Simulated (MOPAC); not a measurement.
# RuO4 (ruthenium tetroxide) at PM7

Aim: the vertical ionisation energy of RuO4 (ruthenium tetroxide) at PM7, from 2 runs. 

Program for the calculation: MOPAC 23.2.5.

17 further runs of the same task are left out: 17 set aside as unsound or not needed.

## Step 1: The structure to begin with

The species is RuO4 (5 atoms), meant as a singlet with charge 0. As SMILES, `[O]=[Ru](=[O])(=[O])=[O]`. Geometry: optimised at PM7.

Bond lengths: O1–Ru2 1.643 Å, Ru2–O3 1.643 Å, Ru2–O4 1.643 Å, Ru2–O5 1.643 Å. Angles: O1–Ru2–O3 109.5°, O1–Ru2–O4 109.5°, O1–Ru2–O5 109.5°, O3–Ru2–O4 109.5°, O3–Ru2–O5 109.5°, O4–Ru2–O5 109.5°.

## Step 2: The harmonic vibrations at PM7

Contents of input.mop:

```
FORCE CHARGE=0 THERMO PM7 THREADS=1 AUX(PRECISION=6)
O4Ru

O     -0.817431 +1    -0.273762 +1     1.396395 +1
Ru     0.002716 +1     0.013601 +1     0.002289 +1
O      1.385188 +1    -0.873665 +1    -0.012450 +1
O     -0.932631 +1    -0.408756 +1    -1.280423 +1
O      0.375835 +1     1.610532 +1    -0.094298 +1
```

Started as:

```
mopac input.mop
```

input.out:

```text
MOPAC v23.2.5
PM7 CALCULATION RESULTS
[...]
           Empirical Formula: O4 Ru  =     5 atoms
      MOLECULAR POINT GROUP   :   Td
[...]
 DIPOLE           X         Y         Z       TOTAL
 POINT-CHG.     0.000    -0.000     0.000     0.001
 HYBRID         0.000    -0.000     0.000     0.000
 SUM            0.000    -0.000     0.000     0.001
          GRADIENT NORM =   0.03210
[...]
          ZERO POINT ENERGY       6.074 KCAL/MOL
[...]
 FREQUENCY           296.94         Ru2 -- O 3         +25.0% ( 37.4%)      0.0%
[...]
 FREQUENCY           311.70         Ru2 -- O 5         +32.1% ( 68.6%)      0.3%
[...]
 FREQUENCY           679.96         O 1 -- Ru2         +25.0% ( 46.5%)    100.0%
[...]
 FREQUENCY           680.07         Ru2 -- O 5         +61.1% ( 84.6%)     98.5%
[...]
   TEMP. (K)   PARTITION FUNCTION   H.O.F.    ENTHALPY  HEAT CAPACITY ENTROPY
                                   KCAL/MOL   CAL/MOLE    CAL/K/MOL  CAL/K/MOL
 298.00  VIB.     0.4267D+01                  1597.7031    11.7805     8.2446
         ROT.     0.7859D+04                   888.2803     2.9808    20.8049
         INT.     0.3353D+05                  2485.9834    14.7614    29.0495
         TRA.     0.2050D+28                  1480.4672     4.9680    41.2097
         TOT.                      -49.666    3966.4506    19.7294    70.2592
 200.00  VIB.     0.1856D+01                   603.9180     8.1889     4.2484
         ROT.     0.4321D+04                   596.1613     2.9808    19.6162
[...]
           FORCE CONSTANT IN CARTESIAN COORDINATES (Millidynes/A)
    ATOM   CHEMICAL       X               Y               Z
   NUMBER   SYMBOL  FORCE CONSTANT  FORCE CONSTANT  FORCE CONSTANT
      1       O        3.770738        0.464458        0.464458
      2      Ru        6.419687        6.419687        6.419687
      3       O        0.831727        3.403470        0.464458
      4       O        0.831931        1.199077        2.668646
      5       O        0.831810        1.199202        2.668644
[...]
 * JOB ENDED NORMALLY *
[...]
```

It took 0.06 s on 1 thread of AMD EPYC 9R14 (Zen 4), shared host.

## Step 3: The doublet cation: the energy at PM7

Contents of mol.mop:

```
PM7 CHARGE=1 1SCF DISP DOUBLET AUX(PRECISION=9) THREADS=1
energy of O4Ru

O -0.817431 1 -0.273762 1 1.396395 1
Ru 0.002716 1 0.013601 1 0.002289 1
O 1.385188 1 -0.873665 1 -0.012450 1
O -0.932631 1 -0.408756 1 -1.280423 1
O 0.375835 1 1.610532 1 -0.094298 1
```

Started as:

```
mopac mol.mop
```

mol.out, cut to the lines that bear on the results:

```text
MOPAC v23.2.5
PM7 CALCULATION RESULTS
[...]
           Empirical Formula: O4 Ru  =     5 atoms
      MOLECULAR POINT GROUP   :   Td
[...]
     SCF FIELD WAS ACHIEVED
[...]
                              SUM =        168.84863 KCAL/MOL = FINAL HEAT OF FORMATION
          TOTAL ENERGY            =      -1390.36761 EV
          ELECTRONIC ENERGY       =      -3630.94843 EV
          CORE-CORE REPULSION     =       2240.58082 EV
          COSMO AREA              =        100.36 SQUARE ANGSTROMS
          COSMO VOLUME            =         88.76 CUBIC ANGSTROMS
          IONIZATION POTENTIAL    =         15.580821 EV
          ALPHA SOMO LUMO (EV)    =        -15.581 -4.359
          BETA  SOMO LUMO (EV)    =        -15.583 -8.915
          NO. OF ALPHA ELECTRONS  =         16
          NO. OF BETA  ELECTRONS  =         15
          MOLECULAR WEIGHT        =        165.0676         POINT GROUP:  Td
[...]
                             CARTESIAN COORDINATES
   1    O       -0.817431000    -0.273762000     1.396395000
   2   Ru        0.002716000     0.013601000     0.002289000
   3    O        1.385188000    -0.873665000    -0.012450000
   4    O       -0.932631000    -0.408756000    -1.280423000
   5    O        0.375835000     1.610532000    -0.094298000
           Empirical Formula: O4 Ru  =     5 atoms
      MOLECULAR POINT GROUP   :   Td
[...]
              NET ATOMIC CHARGES AND DIPOLE CONTRIBUTIONS
  ATOM NO.   TYPE          CHARGE      No. of ELECS.   s-Pop       p-Pop       d-Pop
    1          O          -0.622744        6.6227     1.77789     4.84485
    2         Ru           3.985722        4.0143     0.33830     1.07266     2.60332
    3          O          -0.614040        6.6140     1.77938     4.83466
    4          O          -0.874230        6.8742     1.74250     5.13173
    5          O          -0.874708        6.8747     1.74239     5.13232
 DIPOLE           X         Y         Z       TOTAL
 POINT-CHG.     0.736    -1.459     1.665     2.333
 HYBRID        -0.024     0.047    -0.055     0.076
 SUM            0.712    -1.412     1.611     2.257
[...]
                    (S**2)  =    0.811338
[...]
 * JOB ENDED NORMALLY *
[...]
```

Wall time 0.04 s (1 thread of AMD EPYC 9R14 (Zen 4), shared host).

## Step 4: What came out

At PM7:

| quantity | value |
| --- | --- |
| run 2, PM7: heat of formation | -49.7 kcal/mol |
| doublet cation: total energy | -51.09507 Eh |
| doublet cation: HOMO energy (over α and β) | -15.58 eV |
| doublet cation: LUMO energy (over α and β) | -8.91 eV |
| doublet cation: dispersion energy | -0.33 kJ/mol |
| doublet cation: heat of formation | 168.8 kcal/mol |
| doublet cation: ⟨S²⟩ | 0.811 |
| vertical ionisation energy (to the doublet cation) | 9.476 eV |

What this shows: Removing an electron at fixed nuclei costs 9.48 eV (219 kcal/mol).
